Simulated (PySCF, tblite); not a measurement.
# C₃H₈N₂SeSi₃: geometry, infrared bands and NMR shifts

Wanted: the infrared bands and NMR shifts of C₃H₈N₂SeSi₃ (`N#CC[Si@]([SiH3])(C#N)[Se][SiH3]`), by calculation.

The runs use tblite 0.8.0 and PySCF 2.14.0, with density-fitted response routines of our own; the level of theory stands in each step. All values are computed, except where a source is named. Atoms are numbered from 0 throughout.

## Step 1: The molecule as given

17 atoms, charge 0, multiplicity 1; geometry from: force field or distance geometry start.

Bonds of the start (Å): N0–C1 1.15, C1–C2 1.48, C2–Si3 1.89, Si3–Si4 2.24, Si3–C5 1.80, C5–N6 1.15, Si3–Se7 2.26, Se7–Si8 2.24, C2–H9 1.12, C2–H10 1.09, Si4–H11 1.46, Si4–H12 1.49, Si4–H13 1.44, Si8–H14 1.48, Si8–H15 1.45, Si8–H16 1.48.

## Step 2: Geometry optimisation with GFN2-xTB

Job settings and geometry (Å):

```
{"job": {"kind": "relax", "xc": "GFN2-xTB", "basis": "xTB"}, "charge": 0, "multiplicity": 1}
N     -3.324100    -0.810700    -2.208200
C     -2.631700    -1.067700    -1.327600
C     -1.723700    -1.402200    -0.206100
Si    -0.276400    -0.189100    -0.225700
Si    -1.125100     1.711300     0.603400
C      0.289900     0.024700    -1.917800
N      0.645900     0.161900    -3.005300
Se     1.287500    -1.137300     1.093700
Si     3.295900    -0.138300     1.074300
H     -2.285300    -1.179500     0.735000
H     -1.407900    -2.448500    -0.247100
H     -0.276300     2.862800     0.335500
H     -2.427400     1.900700    -0.100300
H     -1.443000     1.509200     1.998100
H      4.145900    -0.858300     2.045800
H      3.978300    -0.193200    -0.203100
H      3.270400     1.266300     1.545300
```

Started as:

```bash
$ OMP_NUM_THREADS=1 python probes_run.py task.json out
```

This one command runs all jobs of the session in turn.

Log:

```text
step      E/eV     max force
  0    -670.51775    2.615
  1    -670.58841    5.844
  2    -670.75445    1.399
  3    -670.79758    0.654
  4    -670.82615    1.960
  5    -670.86098    1.336
  6    -670.87956    0.421
  7    -670.89027    0.222
  8    -670.89753    0.372
  9    -670.90934    0.406
 10    -670.91890    0.299
 11    -670.92680    0.277
 12    -670.93212    0.227
 13    -670.93636    0.217
 14    -670.94107    0.197
 15    -670.94743    0.292
 16    -670.95534    0.330
 17    -670.96386    0.356
 18    -670.97176    0.232
 19    -670.97809    0.161
 20    -670.98260    0.206
 21    -670.98648    0.222
 22    -670.99036    0.177
 23    -670.99415    0.163
 24    -670.99792    0.142
 25    -671.00124    0.183
 26    -671.00399    0.168
 27    -671.00629    0.162
 28    -671.00809    0.131
 29    -671.00958    0.110
 30    -671.01118    0.136
 31    -671.01298    0.123
 32    -671.01483    0.123
 33    -671.01666    0.124
 34    -671.01854    0.127
 35    -671.02080    0.177
 36    -671.02380    0.198
 37    -671.02730    0.159
 38    -671.03052    0.146
 39    -671.03321    0.112
 40    -671.03567    0.125
 41    -671.03837    0.185
 42    -671.04148    0.173
 43    -671.04457    0.144
 44    -671.04717    0.133
 45    -671.04917    0.144
 46    -671.05112    0.146
 47    -671.05326    0.111
 48    -671.05563    0.135
 49    -671.05748    0.103
 50    -671.05864    0.102
 51    -671.05924    0.063
 52    -671.05969    0.066
 53    -671.06019    0.061
 54    -671.06073    0.057
 55    -671.06118    0.050
 56    -671.06150    0.047
 57    -671.06170    0.037
 58    -671.06184    0.024
 59    -671.06196    0.030
 60    -671.06209    0.032
 61    -671.06224    0.032
 62    -671.06241    0.028
 63    -671.06257    0.032
 64    -671.06272    0.033
 65    -671.06287    0.040
 66    -671.06305    0.037
 67    -671.06324    0.035
 68    -671.06340    0.042
 69    -671.06355    0.039
 70    -671.06374    0.041
 71    -671.06406    0.049
 72    -671.06460    0.063
 73    -671.06530    0.061
 74    -671.06592    0.046
 75    -671.06628    0.037
 76    -671.06652    0.045
 77    -671.06685    0.059
 78    -671.06732    0.059
 79    -671.06776    0.056
 80    -671.06797    0.145
 81    -671.06815    0.038
 82    -671.06824    0.027
 83    -671.06837    0.032
 84    -671.06847    0.030
 85    -671.06858    0.041
 86    -671.06868    0.044
 87    -671.06881    0.039
 88    -671.06898    0.029
 89    -671.06915    0.031
 90    -671.06927    0.027
 91    -671.06934    0.022
 92    -671.06942    0.020
 93    -671.06951    0.022
 94    -671.06962    0.037
 95    -671.06972    0.046
 96    -671.06980    0.038
 97    -671.06987    0.025
 98    -671.06993    0.017
 99    -671.06998    0.015
100    -671.07003    0.020
101    -671.07010    0.039
102    -671.07021    0.032
103    -671.07039    0.043
104    -671.07056    0.051
105    -671.07065    0.091
106    -671.07071    0.026
107    -671.07075    0.030
108    -671.07081    0.024
109    -671.07096    0.051
110    -671.07120    0.064
111    -671.07154    0.051
112    -671.07175    0.026
113    -671.07180    0.012
114    -671.07182    0.027
115    -671.07184    0.016
116    -671.07188    0.021
117    -671.07197    0.031
118    -671.07203    0.028
119    -671.07209    0.027
120    -671.07215    0.020
121    -671.07222    0.014
122    -671.07227    0.021
123    -671.07231    0.022
124    -671.07237    0.034
125    -671.07247    0.032
126    -671.07258    0.039
127    -671.07267    0.026
128    -671.07271    0.026
129    -671.07273    0.020
130    -671.07275    0.008
```

Along the way: (not every step is listed)

```csv
step,energy from step 0 (eV),largest force (eV/Å)
0,0.0000,2.6152
1,-0.0707,5.8444
2,-0.2367,1.3990
3,-0.2798,0.6543
4,-0.3084,1.9602
5,-0.3432,1.3360
6,-0.3618,0.4208
7,-0.3725,0.2221
8,-0.3798,0.3721
19,-0.4603,0.1613
30,-0.4934,0.1359
41,-0.5206,0.1854
52,-0.5419,0.0660
63,-0.5448,0.0320
74,-0.5482,0.0456
85,-0.5508,0.0406
96,-0.5521,0.0384
107,-0.5530,0.0299
118,-0.5543,0.0277
125,-0.5547,0.0318
126,-0.5548,0.0389
127,-0.5549,0.0264
128,-0.5550,0.0262
129,-0.5550,0.0204
130,-0.5550,0.0085
```

Distances of close pairs at the start and the end, largest changes first:

```csv
bond,before (Å),after (Å),change (Å)
Si3–Si4,2.240,2.345,+0.104
Si3–C5,1.797,1.878,+0.081
Si3–Se7,2.255,2.334,+0.079
C1–C2,1.481,1.425,-0.056
C2–Si3,1.889,1.932,+0.044
Se7–Si8,2.243,2.281,+0.038
Si4–H12,1.492,1.458,-0.035
C2–H9,1.118,1.092,-0.026
```

The next job starts from the end point, and lists it.

## Step 3: Vibrational analysis with GFN2-xTB

Job settings and geometry (Å):

```
{"job": {"kind": "ir", "xc": "GFN2-xTB", "basis": "xTB"}, "charge": 0, "multiplicity": 1}
N     -3.663900    -0.499971    -1.551862
C     -2.769844    -1.011701    -1.053244
C     -1.630729    -1.582917    -0.415805
Si    -0.298733    -0.216656    -0.109856
Si    -1.086962     1.886125     0.564576
C      0.617431    -0.143061    -1.747676
N      1.219419    -0.067235    -2.719820
Se     1.180531    -1.297181     1.336140
Si     3.080086    -0.068113     1.044538
H     -1.931296    -2.014331     0.541441
H     -1.228498    -2.385756    -1.037801
H     -0.094913     2.906071     0.218682
H     -2.349310     2.160731    -0.110921
H     -1.276964     1.898896     2.016262
H      4.010063    -0.662364     1.989333
H      3.484223    -0.201908    -0.346037
H      2.732399     1.311401     1.372141
```

Log:

```text
mode    cm-1     km/mol
  1      -6.5      0.52
  2      14.7      1.01
  3      28.4      6.98
  4      47.2      1.34
  5      61.1      2.25
  6      70.6      3.87
  7      72.6      8.49
  8      75.8      3.77
  9     113.4     13.07
 10     127.1      0.33
 11     149.6      5.68
 12     270.3     34.54
 13     309.8     16.41
 14     326.7     20.70
 15     360.3     38.10
 16     371.5      2.26
 17     428.0     50.46
 18     443.5     16.68
 19     456.9     17.66
 20     486.6     33.27
 21     520.9     35.42
 22     537.1     46.99
 23     605.7      6.23
 24     698.4     51.81
 25     737.7     96.57
 26     745.5    584.65
 27     749.0    142.82
 28     760.4    386.81
 29     768.7     31.55
 30     774.6    351.76
 31     785.5    231.96
 32    1011.6     20.52
 33    1057.6      0.57
 34    1161.7    104.88
 35    1394.0      8.00
 36    2254.3    106.60
 37    2258.9    231.90
 38    2286.8    233.54
 39    2315.9    225.45
 40    2328.9     29.84
 41    2340.0    182.46
 42    2355.9    207.06
 43    2398.4    327.10
 44    2959.6      3.35
 45    2968.0     24.41
```

The strongest bands and the atoms that carry them (share of the mass-weighted mode):

```csv
cm⁻¹,km/mol,atoms
746,584.6,"H14 27 %, H15 23 %, H16 13 %"
760,386.8,"H13 28 %, H12 26 %, H14 11 %, H16 11 %"
775,351.8,"H12 34 %, H11 29 %, H16 13 %, H15 13 %"
786,232.0,"H13 48 %, H11 36 %"
2259,231.9,"H13 83 %, H11 13 %"
2287,233.5,H16 95 %
2316,225.4,H12 95 %
2398,327.1,"C1 60 %, N0 39 %"
```

## Step 4: Shielding tensors: PBE0/pcSseg-1

The job, as its differences from that of step 3:

```diff
@@ -1,2 +1,2 @@
-{"job": {"kind": "ir", "xc": "GFN2-xTB", "basis": "xTB"}, "charge": 0, "multiplicity": 1}
+{"job": {"kind": "nmr", "xc": "PBE0", "basis": "pcSseg-1"}, "charge": 0, "multiplicity": 1}
 N     -3.663900    -0.499971    -1.551862
```

With the program's defaults for keys left out, this is: GIAO PBE0/pcSseg-1 NMR shielding, non-relativistic, gas phase.

Log:

```text
coarse grid: 72128 points
cycle   1  E = -3497.3595991989  dE = -2.201e-01  |g| = 8.614e-01  |ddm| = 4.111e+00
cycle   2  E = -3497.0588697523  dE =  3.007e-01  |g| = 1.328e+00  |ddm| = 1.614e+00
cycle   3  E = -3497.4193201695  dE = -3.605e-01  |g| = 4.451e-01  |ddm| = 1.288e+00
cycle   4  E = -3497.4592638538  dE = -3.994e-02  |g| = 7.054e-02  |ddm| = 2.841e-01
cycle   5  E = -3497.4600511762  dE = -7.873e-04  |g| = 3.919e-02  |ddm| = 7.849e-02
cycle   6  E = -3497.4603304694  dE = -2.793e-04  |g| = 1.406e-02  |ddm| = 3.062e-02
cycle   7  E = -3497.4603758428  dE = -4.537e-05  |g| = 2.704e-03  |ddm| = 1.275e-02
cycle   8  E = -3497.4603773024  dE = -1.460e-06  |g| = 6.471e-04  |ddm| = 3.234e-03
final grid: 147440 points
cycle   9  E = -3497.4603861631  dE =  1.008e-07  |g| = 1.088e-03  |ddm| = 3.033e-03
cycle  10  E = -3497.4603854007  dE =  7.624e-07  |g| = 2.170e-03  |ddm| = 3.317e-03
cycle  11  E = -3497.4603864103  dE = -1.010e-06  |g| = 3.937e-04  |ddm| = 1.883e-03
cycle  12  E = -3497.4603864444  dE = -3.417e-08  |g| = 2.800e-05  |ddm| = 3.796e-04
cycle  13  E = -3497.4603864446  dE = -1.846e-10  |g| = 1.007e-05  |ddm| = 3.578e-05
converged SCF energy = -3497.4603864446

GIAO shielding tensors (ppm)
atom      isotropic    diamagn.    paramagn.     s11        s22        s33       span
  0 N      -35.137     339.033    -374.170   -208.722   -193.797    297.109    505.831
  1 C       66.269     260.165    -193.896    -49.373    -43.799    291.979    341.353
  2 C      179.703     255.683     -75.980    167.920    175.909    195.281     27.361
  3 Si     367.635     881.224    -513.589    317.333    378.118    407.454     90.121
  4 Si     456.583     881.100    -424.517    430.681    466.709    472.358     41.677
  5 C       63.120     266.482    -203.361    -52.014    -48.378    289.754    341.768
  6 N     -101.397     339.167    -440.564   -295.514   -280.174    271.498    567.013
  7 Se    2268.906    3005.635    -736.729   2087.850   2172.840   2546.027    458.177
  8 Si     411.800     880.304    -468.504    375.798    411.012    448.591     72.793
  9 H       29.843      29.501       0.341     23.872     30.580     35.076     11.204
 10 H       29.222      28.764       0.458     24.112     28.926     34.627     10.515
 11 H       27.778      29.616      -1.838     24.177     26.279     32.879      8.702
 12 H       27.470      30.023      -2.553     23.210     26.213     32.988      9.778
 13 H       28.037      29.349      -1.311     24.261     26.476     33.376      9.115
 14 H       27.014      28.671      -1.657     22.548     24.361     34.134     11.586
 15 H       26.675      29.645      -2.970     22.139     25.376     32.511     10.372
 16 H       26.931      29.831      -2.900     22.010     25.577     33.205     11.195
```

Wall time 3.2 min (1 thread of Intel Xeon at 2.50GHz, shared host); peak memory 1.1 GiB.

Shifts follow as δ = σ(reference) − σ, with reference shieldings (ppm) from runs at the same level and on the same kind of geometry: 1H TMS 31.72, 13C TMS 186.9, 29Si TMS 349.2, 15N NH3 267.7, 77Se Me2Se 1758. The references are single molecules in the gas phase, so shifts against H2O, NH3, PH3, H3PO4 or CFCl3 are not on the usual liquid scales and can be off by tens of ppm. Atoms listed in one row are averaged.

```csv
atoms,environment,σ (ppm),δ (ppm)
C5,nitrile carbon,63.1,123.8
C1,nitrile carbon,66.3,120.7
C2,"sp3 CH2 bonded to Si, α to a nitrile",179.7,7.2
"H14, H15, H16",hydrogen on a silicon bonded to Se,26.87,4.84
"H11, H12, H13",hydrogen on a silicon bonded to Si,27.76,3.96
H10,"hydrogen on an sp3 CH2 bonded to Si, α to a nitrile",29.22,2.49
H9,"hydrogen on an sp3 CH2 bonded to Si, α to a nitrile",29.84,1.87
N6,nitrile nitrogen,-101.4,369.1
N0,nitrile nitrogen,-35.1,302.9
Si3,"silicon bonded to 2 C, Se, Si",367.6,-18.5
Si8,"silicon bonded to Se, 3 H",411.8,-62.6
Si4,"silicon bonded to Si, 3 H",456.6,-107.4
Se7,selenium bonded to 2 Si,2269,-511
```

The run also stored atomic charges by several schemes (e):

```csv
atoms,Mulliken,IAO,Hirshfeld,ESP fit
N0,-0.24,-0.25,-0.22,-0.48
C1,0.04,0.14,0.08,0.43
C2,-0.50,-0.55,-0.13,-0.45
Si3,0.68,0.64,0.31,0.18
Si4,0.32,0.32,0.24,0.27
C5,-0.19,-0.16,-0.04,0.28
N6,-0.19,-0.19,-0.19,-0.41
Se7,-0.60,-0.33,-0.12,-0.27
Si8,0.51,0.50,0.29,0.26
```

Mayer bond orders: N0–C1 3.02, C1–C2 1.04, C2–Si3 0.85, Si3–Si4 0.86, Si3–C5 0.78, C5–N6 2.91, Si3–Se7 0.95, Se7–Si8 0.89.

Orbitals, density, ELF and potential are computed afterwards from the orbital file.

Frontier orbitals at PBE0/pcSseg-1, with the share of their density that lies nearest to each atom:

```csv
orbital,energy (eV),lies on
HOMO,-7.49,Se7 79 %
LUMO,-1.73,Si3 27 %; Se7 21 %; C5 12 %
```

ELF in a plane through or near 6 of the atoms.

Ten even steps from ' ' (0.00) to '@' (1.00):
```
                                                        
                                                        
                                                        
                                ::--                    
                              ..@@@@##                  
                    ----..    ==@@@@@@                  
            ....  ..==++::    ::@@@@**::----::          
        ::----==----==++----::++##++##******==--..      
      ::++**::....++====**--  ::@@##%%**::%%##**==      
      ..==++  ##**------**..%%**++--++++%%**##%%**      
        ..--..::..--..::==..++::==....**####%%%%++      
          ==@@@@@@##    --##@@@@%%::  ..--++**++::      
          **@@@@@@@@    ::****--====::      ..          
          ==@@@@@@**    ::::==**..@@@@##                
            ::**==      ==++..==::@@@@@@**              
                      ..--====::==##@@%%::              
                        ..::::::..::==::                
                                                        
                                                        
                                                        
```
The map spans 13.9 Å across and 10.7 Å up, centred on the molecule. Atoms in the plane (x, y in Å): C1 (3.0, 0.8), Si3 (0.3, 0.2), Si4 (0.7, -2.1), Si8 (-3.2, 0.3), H10 (1.7, 2.3), H16 (-3.1, -1.2).

On the surface of density 0.002 e/bohr³ the electrostatic potential runs from -1.61 V near N0 to 1.85 V near H9.

## Step 5: What came out

```
                                                              quantity                       value
                             strongest single infrared mode (GFN2-xTB)        746 cm⁻¹, 585 km/mol
                                          zero-point energy (GFN2-xTB)               58.6 kcal/mol
                                13C shifts against TMS (PBE0/pcSseg-1)       123.8, 120.7, 7.2 ppm
1H shifts against TMS (PBE0/pcSseg-1, means over atoms taken as alike)  4.84, 3.96, 2.49, 1.87 ppm
                                15N shifts against NH3 (PBE0/pcSseg-1)            369.1, 302.9 ppm
                               29Si shifts against TMS (PBE0/pcSseg-1)    -18.5, -62.6, -107.4 ppm
                             77Se shifts against Me2Se (PBE0/pcSseg-1)                    -511 ppm
                                 surface potential, least and greatest          -1.61 V and 1.85 V
```

What this shows: Over 130 steps the energy fell by 0.555 eV; of the close pairs, Si3–Si4 changed most, 2.240 to 2.345 Å. The lowest mode is slightly imaginary (6i cm⁻¹), a soft motion within the noise of the Hessian, so the minimum is not strictly shown. Unscaled tight-binding wavenumbers are off by several per cent, some by more. Its intensities can rank the bands wrongly. At PBE0/pcSseg-1: The largest span, 567 ppm, is at N6, where the paramagnetic term is -441 ppm. By nearest atom (PBE0/pcSseg-1), the HOMO sits on Se7 79 % and the LUMO on Si3 27 %; Se7 21 %. Spin-orbit coupling is left out, which matters for shieldings and couplings at and beside the heavy atoms.
